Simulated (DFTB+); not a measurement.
**A workflow on CH3AlF2O2 (SMILES OC(F)(F)[O][AlH2])**

Aim: a geometry optimisation (GFN2-xTB), then a structure relaxation, then a structure relaxation of CH3AlF2O2. The setting varied is the gtol. 

The calculation is run with DFTB+ 25.1.

4 further runs of the same task are left out: 4 set aside as unsound or not needed.

## (1) The molecule

CH3AlF2O2 has 9 atoms, charge 0, and is taken as a singlet. SMILES: `OC(F)(F)[O][AlH2]`. Geometry: a GFN2-xTB relaxation, a rough one for these elements and not checked as a minimum. This is one conformer, not always the lowest. The run starts from this shape.

Bond lengths: O1–C2 1.341 Å, C2–F3 1.343 Å, C2–F4 1.373 Å, C2–O5 1.329 Å, O5–Al6 1.664 Å, O1–H7 0.966 Å, Al6–H8 1.526 Å, Al6–H9 1.529 Å. Some angles: O1–C2–F3 107.6°, O1–C2–F4 110.0°, O1–C2–O5 115.2°, F3–C2–F4 104.7°, F3–C2–O5 110.7°, F4–C2–O5 108.2°, C2–O5–Al6 178.9°, C2–O1–H7 110.6°, O5–Al6–H8 119.5°, O5–Al6–H9 114.6°.

## (2) A structure relaxation at GFN2-xTB (run 3)

The input, dftb_in.hsd:

```
Geometry {
  TypeNames {
    "O" "C" "F" "Al" "H"
  }
  TypesAndCoordinates [Angstrom] {
    1 1.771740 -0.846870 -0.219850
    2 0.698380 -0.677000 0.566110
    3 1.138910 -0.317300 1.782370
    3 0.067920 -1.880760 0.765970
    1 -0.200530 0.192350 0.114910
    4 -1.345240 1.256370 -0.455080
    5 1.502870 -1.106300 -1.110870
    5 -2.030750 2.212740 0.515840
    5 -1.603300 1.166760 -1.959400
  }
}

Driver = GeometryOptimisation {
  Optimiser = Rational {}
  MaxSteps = 200
  Convergence {
    GradElem = 0.001
  }
  AppendGeometries = Yes
}

Hamiltonian = xTB {
  Method = "GFN2-xTB"
  SCCTolerance = 1e-08
}

Analysis {
  PrintForces = Yes
}

Options {
  WriteResultsTag = Yes
}

InputVersion = 25.1
```

On the command line:

```
dftb+ > run.log
```

What it wrote:

```text
|  DFTB+ development version (commit: a23bfb2)

Reading input file 'dftb_in.hsd'
Parser version: 14

--------------------------------------------------------------------------------

Processed input in HSD format written to 'dftb_pin.hsd'

[... 45 lines left out ...]
 iSCC Total electronic   Diff electronic      SCC error
[... 8 lines left out ...]
Total Mermin free energy:          -22.4421593929 H         -610.6822 eV
[... 2 lines left out ...]
total energy  -2.2442159E+01 H       energy change -2.2442159E+01 H
[... 3 lines left out ...]
Geometry converged

--------------------------------------------------------------------------------
--------------------------------------------------------------------------------
SCC                                    +       0.02 ( 74.8%)       0.03 ( 83.9%)
--------------------------------------------------------------------------------
Missing                                +       0.01 ( 25.2%)       0.00 ( 16.1%)
Total                                  =       0.02 (100.0%)       0.03 (100.0%)
--------------------------------------------------------------------------------
```

detailed.out:

```text
Fermi distribution function

Geometry optimization step: 0

********************************************************************************
 iSCC Total electronic   Diff electronic      SCC error
   24   -0.22528719E+02    0.11100099E-09    0.94002228E-09
********************************************************************************

 Total charge:    -0.00000000

[... 88 lines left out ...]
Total Electronic energy:           -22.5287191190 H         -613.0376 eV
[... 1 line left out ...]
Total energy:                      -22.4421593929 H         -610.6822 eV
[... 2 lines left out ...]
Force related energy:              -22.4421593929 H         -610.6822 eV
[... 1 line left out ...]
Non-constrained calculation

SCC converged

Full geometry written in geo_end.{xyz|gen}

Total Forces
    1     -0.000272422540     -0.000073393339     -0.000055980111
    2      0.000116813192     -0.000172970061      0.000276374490
    3     -0.000077696885     -0.000003430783     -0.000233468338
[... 5 lines of this table left out ...]
    9      0.000109523487      0.000096109533     -0.000027409498

Maximal derivative component:        0.279620E-03 au

Dipole moment:   -0.44390527    0.42374860   -1.26166122 au
Dipole moment:   -1.12829473    1.07706160   -3.20682320 Debye

Geometry converged
```

Wall time 0.08 s (1 thread of Intel Xeon at 2.70GHz, shared host).

## (3) A geometry optimisation at GFN2-xTB (run 4)

dftb_in.hsd, as its differences from that of step 2:

```diff
@@ -1 +1,2 @@
+# GFN2-XTB geometry optimisation
 Geometry {
@@ -21,3 +22,3 @@
   Convergence {
-    GradElem = 0.001
+    GradElem = 0.0001
   }
@@ -39,2 +40,4 @@
 
-InputVersion = 25.1
+ParserOptions {
+  ParserVersion = 14
+}
```

On the command line:

```
dftb+ > output.log
```

What it wrote:

```text
|  DFTB+ development version (commit: a23bfb2)

Reading input file 'dftb_in.hsd'
Parser version: 14

--------------------------------------------------------------------------------

Processed input in HSD format written to 'dftb_pin.hsd'

[... 155 lines left out ...]
Force related energy:              -22.4421614190 H         -610.6823 eV
[... 236 lines left out ...]
Total Energy:                      -22.4421716779 H         -610.6826 eV
[... 224 lines left out ...]
total energy  -2.2442186E+01 H       energy change -9.9903106E-07 H
[... 236 lines left out ...]
Total Mermin free energy:          -22.4421996748 H         -610.6833 eV
[... 110 lines left out ...]
 iSCC Total electronic   Diff electronic      SCC error
[... 19 lines left out ...]
 iSCC Total electronic   Diff electronic      SCC error
[... 19 lines left out ...]
 iSCC Total electronic   Diff electronic      SCC error
[... 19 lines left out ...]
 iSCC Total electronic   Diff electronic      SCC error
[... 19 lines left out ...]
 iSCC Total electronic   Diff electronic      SCC error
[... 19 lines left out ...]
 iSCC Total electronic   Diff electronic      SCC error
[... 15 lines left out ...]
Geometry converged
[... 1 line left out ...]
--------------------------------------------------------------------------------
--------------------------------------------------------------------------------
Pre-SCC initialisation                 +       0.04 (  8.5%)       0.04 (  4.2%)
SCC                                    +       0.39 ( 74.5%)       0.88 ( 85.2%)
Post-SCC processing                    +       0.09 ( 16.8%)       0.11 ( 10.5%)
--------------------------------------------------------------------------------
Missing                                +       0.00 (  0.3%)       0.00 (  0.1%)
Total                                  =       0.52 (100.0%)       1.03 (100.0%)
--------------------------------------------------------------------------------
```

detailed.out:

```text
Fermi distribution function

Geometry optimization step: 51

********************************************************************************
 iSCC Total electronic   Diff electronic      SCC error
   12   -0.22528937E+02   -0.80611073E-11    0.51987536E-08
********************************************************************************

 Total charge:     0.00000000

[... 88 lines left out ...]
Total Electronic energy:           -22.5289368847 H         -613.0436 eV
[... 1 line left out ...]
Total energy:                      -22.4422163874 H         -610.6838 eV
[... 2 lines left out ...]
Force related energy:              -22.4422163874 H         -610.6838 eV
[... 1 line left out ...]
Non-constrained calculation

SCC converged

Full geometry written in geo_end.{xyz|gen}

Total Forces
    1      0.000034980199     -0.000039900968     -0.000036192770
    2      0.000042757929     -0.000083317097      0.000022335716
    3      0.000010542023     -0.000004559454      0.000027849555
[... 5 lines of this table left out ...]
    9     -0.000044050164      0.000044951551     -0.000061186218

Maximal derivative component:        0.837021E-04 au

Dipole moment:   -0.48808035    0.38560492   -1.26128981 au
Dipole moment:   -1.24057660    0.98011003   -3.20587918 Debye

Geometry converged
```

Run time: 1.1 s. Hardware: 1 thread of Intel Xeon at 2.70GHz, shared host.

Step by step:

```csv
step,energy from the first frame kept (eV)
0,0.0000
3,0.0000
6,-0.0001
9,-0.0001
12,-0.0002
15,-0.0003
18,-0.0004
21,-0.0005
24,-0.0005
27,-0.0007
30,-0.0008
33,-0.0008
36,-0.0009
39,-0.0010
42,-0.0013
45,-0.0014
48,-0.0015
51,-0.0016
```

After the run. Bond lengths: O1–C2 1.341 Å, C2–F3 1.343 Å, C2–F4 1.373 Å, C2–O5 1.329 Å, O5–Al6 1.663 Å, O1–H7 0.966 Å, Al6–H8 1.526 Å, Al6–H9 1.529 Å. Some angles: O1–C2–F3 107.6°, O1–C2–F4 110.0°, O1–C2–O5 115.2°, F3–C2–F4 104.7°, F3–C2–O5 110.7°, F4–C2–O5 108.2°, C2–O5–Al6 179.0°, C2–O1–H7 110.6°, O5–Al6–H8 119.7°, O5–Al6–H9 114.2°.

## (4) A structure relaxation at GFN2-xTB (run 5)

The input, dftb_in.hsd:

```
# GFN2-XTB geometry optimisation
Geometry = GenFormat {
  9 C
  O C F Al H
     1  1      1.771740     -0.846870     -0.219850
     2  2      0.698380     -0.677000      0.566110
     3  3      1.138910     -0.317300      1.782370
     4  3      0.067920     -1.880760      0.765970
     5  1     -0.200530      0.192350      0.114910
     6  4     -1.345240      1.256370     -0.455080
     7  5      1.502870     -1.106300     -1.110870
     8  5     -2.030750      2.212740      0.515840
     9  5     -1.603300      1.166760     -1.959400
}

Driver = GeometryOptimisation {
  Optimiser = Rational {}
  MaxSteps = 200
  Convergence = {
    GradElem = 1e-05
  }
  AppendGeometries = Yes
}

Hamiltonian = xTB {
  Method = "GFN2-xTB"
  Charge = 0
  SCCTolerance = 1e-08
}

Analysis = {
  PrintForces = Yes
}

Options = {
  WriteResultsTag = Yes
}

InputVersion = 25.1
```

On the command line:

```
dftb+ > dftb.out
```

What it wrote:

```text
|  DFTB+ development version (commit: a23bfb2)

Reading input file 'dftb_in.hsd'
Parser version: 14

--------------------------------------------------------------------------------

Processed input in HSD format written to 'dftb_pin.hsd'

[... 77 lines left out ...]
total energy  -2.2442160E+01 H       energy change -3.8393267E-07 H
[... 96 lines left out ...]
Total Mermin free energy:          -22.4421621594 H         -610.6823 eV
[... 92 lines left out ...]
 iSCC Total electronic   Diff electronic      SCC error
[... 79 lines left out ...]
 iSCC Total electronic   Diff electronic      SCC error
[... 9 lines left out ...]
Force related energy:              -22.4422179066 H         -610.6838 eV
[... 9 lines left out ...]
 iSCC Total electronic   Diff electronic      SCC error
[... 19 lines left out ...]
 iSCC Total electronic   Diff electronic      SCC error
[... 19 lines left out ...]
 iSCC Total electronic   Diff electronic      SCC error
[... 19 lines left out ...]
 iSCC Total electronic   Diff electronic      SCC error
[... 15 lines left out ...]
-> !!! Geometry did NOT converge!
[... 1 line left out ...]
--------------------------------------------------------------------------------
--------------------------------------------------------------------------------
Pre-SCC initialisation                 +       0.18 ( 10.5%)       0.19 (  7.2%)
SCC                                    +       1.23 ( 69.9%)       2.02 ( 75.4%)
Post-SCC processing                    +       0.34 ( 19.5%)       0.46 ( 17.2%)
--------------------------------------------------------------------------------
Missing                                +       0.00 (  0.2%)       0.00 (  0.2%)
Total                                  =       1.76 (100.0%)       2.67 (100.0%)
--------------------------------------------------------------------------------
```

detailed.out:

```text
Fermi distribution function

Geometry optimization step: 200

********************************************************************************
 iSCC Total electronic   Diff electronic      SCC error
    8   -0.22528849E+02   -0.16885338E-09    0.40467620E-08
********************************************************************************

 Total charge:    -0.00000000

[... 88 lines left out ...]
Total Electronic energy:           -22.5288486723 H         -613.0412 eV
[... 1 line left out ...]
Total energy:                      -22.4422179191 H         -610.6838 eV
[... 2 lines left out ...]
Force related energy:              -22.4422179191 H         -610.6838 eV
[... 1 line left out ...]
Non-constrained calculation

SCC converged

Full geometry written in geo_end.{xyz|gen}

Total Forces
    1     -0.000008481371     -0.000011415373     -0.000003826240
    2      0.000000025410     -0.000004569624      0.000004979058
    3      0.000011609994     -0.000000354154     -0.000001118407
[... 5 lines of this table left out ...]
    9      0.000020923846     -0.000002805004     -0.000002785196

Maximal derivative component:        0.337535E-04 au

Dipole moment:   -0.48826389    0.38996591   -1.26243092 au
Dipole moment:   -1.24104312    0.99119457   -3.20877959 Debye

!!! Geometry did NOT converge!
```

Wall time 2.7 s (1 thread of Intel Xeon at 2.70GHz, shared host).

The iterations ended before the threshold was met.

## (5) Results

| quantity | value |
| --- | --- |
| run 3, GFN2-xTB: total energy at the end | -22.44216 Eh |
| run 3, GFN2-xTB: dipole moment | 3.57 D |
| run 3, GFN2-xTB: HOMO energy | -11.76 eV |
| run 3, GFN2-xTB: LUMO energy | -7.01 eV |
| run 3, GFN2-xTB: HOMO–LUMO gap | 4.75 eV |
| run 4, GFN2-xTB: total energy at the end | -22.44222 Eh |
| run 5, GFN2-xTB | no result (not converged) |

Mulliken charges (run 3, GFN2-xTB) run from -0.41 on O1 to +0.60 on C2. The optimisation (run 4, GFN2-xTB) took 51 steps and changed the energy by -0.002 eV. Mulliken charges (run 4, GFN2-xTB) run from -0.41 on O1 to +0.60 on C2. 1 of the 3 runs did not end normally.
